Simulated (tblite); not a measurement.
# CH7B2FSi (SMILES CB([SiH3])BF) at GFN2-xTB

Aim: the vertical singlet–triplet gap of CH7B2FSi at GFN2-xTB, from 2 runs. Input form: a Python script.

The calculation is run with tblite 0.8.0.

31 further runs of the same task are left out: 31 set aside as unsound or not needed.

## 1. Starting point

CH7B2FSi has 12 atoms, charge 0, and is taken as a singlet. As SMILES, `CB([SiH3])BF`. Geometry: relaxed at GFN2-xTB. This is one conformer, not always the lowest.

Bond lengths: C1–B2 1.578 Å, B2–Si3 1.978 Å, B2–B4 1.638 Å, B4–F5 1.332 Å, C1–H6 1.090 Å, C1–H7 1.093 Å, C1–H8 1.089 Å, Si3–H9 1.473 Å, Si3–H10 1.473 Å, Si3–H11 1.471 Å, B4–H12 1.189 Å. Some angles: C1–B2–Si3 117.1°, C1–B2–B4 126.0°, Si3–B2–B4 116.9°, B2–B4–F5 123.9°, B2–C1–H6 113.9°, B2–C1–H7 106.6°, B2–C1–H8 115.3°, B2–Si3–H9 113.0°, B2–Si3–H10 111.2°, B2–Si3–H11 115.7°.

## 2. Energy and forces at GFN2-xTB

The input, run.py:

```python
"""GFN2-xTB energy and gradient"""
import json
import numpy as np
from tblite.interface import Calculator

symbols = ["C", "B", "Si", "B", "F", "H", "H", "H", "H", "H", "H", "H"]
numbers = np.array([6, 5, 14, 5, 9, 1, 1, 1, 1, 1, 1, 1])
positions = np.array([
    [-0.537370, 1.463710, 0.559810],
    [-0.014490, 0.197920, -0.223290],
    [0.296300, -1.448590, 0.828640],
    [0.326210, 0.130150, -1.823880],
    [-0.537050, -0.284240, -2.750110],
    [-0.147140, 2.409000, 0.183410],
    [-1.617830, 1.507240, 0.398330],
    [-0.387830, 1.438930, 1.637960],
    [-0.458320, -1.474650, 2.093840],
    [1.712690, -1.573960, 1.213810],
    [-0.041430, -2.710600, 0.153480],
    [1.406270, 0.345090, -2.271990],
]) / 0.52917721  # angstrom to bohr

xtb = Calculator("GFN2-xTB", numbers, positions, charge=0, uhf=0)
xtb.set("accuracy", 0.1)
xtb.add("spin-polarization", 1.0)
res = xtb.singlepoint()

print(f"total energy: {res.get('energy') * 2625.4996:.8f} kJ/mol")
eps = np.atleast_2d(res.get("orbital-energies")) * 27.211386
occ = np.atleast_2d(res.get("orbital-occupations"))
filled = occ.sum(axis=0) if eps.shape[0] == 1 else occ[0]
homo = np.nonzero(filled > 0.5)[0].max()
print("  MO   occupation   energy/eV")
for i in range(max(0, homo - 4), min(eps.shape[1], homo + 5)):
    print(f"{i + 1:4d} {filled[i]:10.4f} {eps[0, i]:12.4f}")
mu = res.get("dipole") * 2.541746
print(f"|mu|: {np.linalg.norm(mu):.4f} D, components " + " ".join(f"{c:.4f}" for c in mu))
q = res.get("charges")
g = res.get("gradient")
print("atom     charge      dE/dx        dE/dy        dE/dz   (Eh/bohr)")
for i, s in enumerate(symbols):
    print(f"{s:<2}{i + 1:<3} {q[i]:9.4f} {g[i, 0]:12.7f} {g[i, 1]:12.7f} {g[i, 2]:12.7f}")
print(f"gradient norm {np.linalg.norm(g):.6f} Eh/bohr")
out = {k: np.asarray(res.get(k)).tolist() for k in ("energy", "gradient", "charges", "dipole", "orbital-energies", "orbital-occupations")}
out.update(symbols=symbols, positions=(positions * 0.529177210903).tolist())
json.dump(out, open("results.json", "w"))
```

Run with:

```console
$ python run.py
```

What it wrote:

```text
------------------------------------------------------------
  cycle        total energy    energy error   density error
------------------------------------------------------------
      1     -14.51237427070  -1.4641485E+01   2.4162469E-01
      2     -14.62671704963  -1.1434278E-01   1.3959511E-01
      3     -14.62474374587   1.9733038E-03   4.4819044E-02
      4     -14.63366888208  -8.9251362E-03   1.7124981E-02
      5     -14.63648658282  -2.8177007E-03   1.1944293E-02
      6     -14.63715787859  -6.7129577E-04   2.7172981E-03
      7     -14.63725143266  -9.3554073E-05   3.5930808E-03
      8     -14.63728379755  -3.2364888E-05   2.0777467E-03
      9     -14.63729544406  -1.1646506E-05   3.0976833E-04
     10     -14.63729613446  -6.9040352E-07   2.1406896E-04
     11     -14.63729632522  -1.9076161E-07   4.1394216E-05
     12     -14.63729633707  -1.1845033E-08   1.6394362E-05
     13     -14.63729633884  -1.7727171E-09   4.1520245E-06
     14     -14.63729633892  -8.4050100E-11   6.0249656E-07
------------------------------------------------------------

 total:                                   0.008 sec
total energy: -38430.21568293 kJ/mol
  MO   occupation   energy/eV
  10     1.0000     -12.2827
  11     1.0000     -11.4908
  12     1.0000     -11.4511
  13     1.0000     -10.8751
  14     1.0000      -9.9553
  15     0.0000      -7.4008
  16     0.0000      -6.3648
  17     0.0000      -4.6528
  18     0.0000      -4.3305
|mu|: 1.8859 D, components -0.0409 1.5541 1.0676
atom     charge      dE/dx        dE/dy        dE/dz   (Eh/bohr)
C 1     -0.1896    0.0000029   -0.0002423    0.0001764
B 2      0.1104    0.0001339    0.0000546    0.0000927
Si3      0.3994   -0.0000608   -0.0000014    0.0000299
B 4      0.2888    0.0000473    0.0001770    0.0001816
F 5     -0.2834   -0.0002978   -0.0002774   -0.0002443
H 6      0.0377    0.0001276    0.0002167   -0.0000179
H 7      0.0604   -0.0000198    0.0000678   -0.0000865
H 8      0.0335   -0.0001184   -0.0000553   -0.0000674
H 9     -0.1168    0.0000206   -0.0000318   -0.0000111
H 10    -0.1184   -0.0000132    0.0000009   -0.0000561
H 11    -0.1224    0.0000178    0.0000315    0.0000296
H 12    -0.0995    0.0001600    0.0000597   -0.0000269
gradient norm 0.000742 Eh/bohr
```

Run time: 0.14 s. Hardware: 1 thread of Intel Xeon at 2.70GHz, shared host.

## 3. The triplet

The input, job.py:

```python
# GFN2-xTB energy and gradient
import json
import numpy as np
from tblite.interface import Calculator

symbols = ["C", "B", "Si", "B", "F", "H", "H", "H", "H", "H", "H", "H"]
numbers = np.array([6, 5, 14, 5, 9, 1, 1, 1, 1, 1, 1, 1])
positions = np.array([  # bohr
    [-1.015482, 2.766011, 1.057888],
    [-0.027382, 0.374015, -0.421957],
    [0.559926, -2.737438, 1.565903],
    [0.616448, 0.245948, -3.446634],
    [-1.014877, -0.537136, -5.196955],
    [-0.278054, 4.552350, 0.346595],
    [-3.057256, 2.848271, 0.752735],
    [-0.732892, 2.719184, 3.095296],
    [-0.866099, -2.786685, 3.956784],
    [3.236515, -2.974353, 2.293768],
    [-0.078291, -5.122292, 0.290035],
    [2.657465, 0.652126, -4.293439],
])

calc = Calculator("GFN2-xTB", numbers, positions, charge=0, uhf=2)
calc.set("verbosity", 0)
calc.set("accuracy", 0.1)
calc.add("spin-polarization", 1.0)
res = calc.singlepoint()

print(f"Total energy: {res.get('energy'):.8f} Eh")
eps = np.atleast_2d(res.get("orbital-energies")) * 27.211386
occ = np.atleast_2d(res.get("orbital-occupations"))
filled = occ.sum(axis=0) if eps.shape[0] == 1 else occ[0]
homo = np.nonzero(filled > 0.5)[0].max()
print(f"HOMO {eps[0, homo]:.4f} eV")
if homo + 1 < eps.shape[1]:
    print(f"LUMO {eps[0, homo + 1]:.4f} eV, gap {eps[0, homo + 1] - eps[0, homo]:.4f} eV")
mu = res.get("dipole") * 2.541746
print(f"dipole: {np.linalg.norm(mu):.4f} D, components " + " ".join(f"{c:.4f}" for c in mu))
q = res.get("charges")
g = res.get("gradient")
print("atom     charge      dE/dx        dE/dy        dE/dz   (Eh/bohr)")
for i, s in enumerate(symbols):
    print(f"{s:<2}{i + 1:<3} {q[i]:9.4f} {g[i, 0]:12.7f} {g[i, 1]:12.7f} {g[i, 2]:12.7f}")
print(f"gradient norm {np.linalg.norm(g):.6f} Eh/bohr")
out = {k: np.asarray(res.get(k)).tolist() for k in ("energy", "gradient", "charges", "dipole", "orbital-energies", "orbital-occupations")}
out.update(symbols=symbols, positions=(positions * 0.529177210903).tolist())
json.dump(out, open("results.json", "w"))
```

Run with:

```console
$ python job.py
```

What it wrote:

```text
Total energy: -14.55181312 Eh
HOMO -7.2381 eV
LUMO -6.5979 eV, gap 0.6401 eV
dipole: 1.3243 D, components 0.4675 0.5666 1.1019
atom     charge      dE/dx        dE/dy        dE/dz   (Eh/bohr)
C 1     -0.1777    0.0083433   -0.0039907    0.0004500
B 2      0.0251   -0.0017484    0.0073126   -0.0070122
Si3      0.4290    0.0050886   -0.0002350    0.0081779
B 4      0.3237   -0.0047053    0.0129655    0.0045386
F 5     -0.2650   -0.0025712   -0.0001103   -0.0043546
H 6      0.0246   -0.0028629   -0.0005406   -0.0016253
H 7      0.0268    0.0023733   -0.0048054   -0.0034070
H 8      0.0273   -0.0019170   -0.0008463    0.0005737
H 9     -0.1010    0.0008344   -0.0040974    0.0001854
H 10    -0.1010   -0.0053288    0.0007758   -0.0018514
H 11    -0.1180   -0.0004940    0.0003761    0.0026466
H 12    -0.0937    0.0029880   -0.0068041    0.0016784
gradient norm 0.026311 Eh/bohr
```

It took 0.14 s on 1 thread of Intel Xeon at 2.70GHz, shared host.

## 4. What came out

At GFN2-xTB:

```
                                        quantity         value
                           singlet: total energy  -14.63730 Eh
                          singlet: dipole moment        1.89 D
                            singlet: HOMO energy      -9.96 eV
                            singlet: LUMO energy      -7.40 eV
                          singlet: HOMO–LUMO gap       2.55 eV
               singlet: largest force on an atom    0.024 eV/Å
                           triplet: total energy  -14.55181 Eh
                          triplet: dipole moment        1.32 D
  triplet: HOMO energy (as the program lists it)      -7.24 eV
  triplet: LUMO energy (as the program lists it)      -6.60 eV
               triplet: largest force on an atom    0.747 eV/Å
vertical energy of the triplet above the singlet      2.326 eV
```

**Reading.** At this shape the triplet lies 2.33 eV (224 kJ/mol) above the singlet.
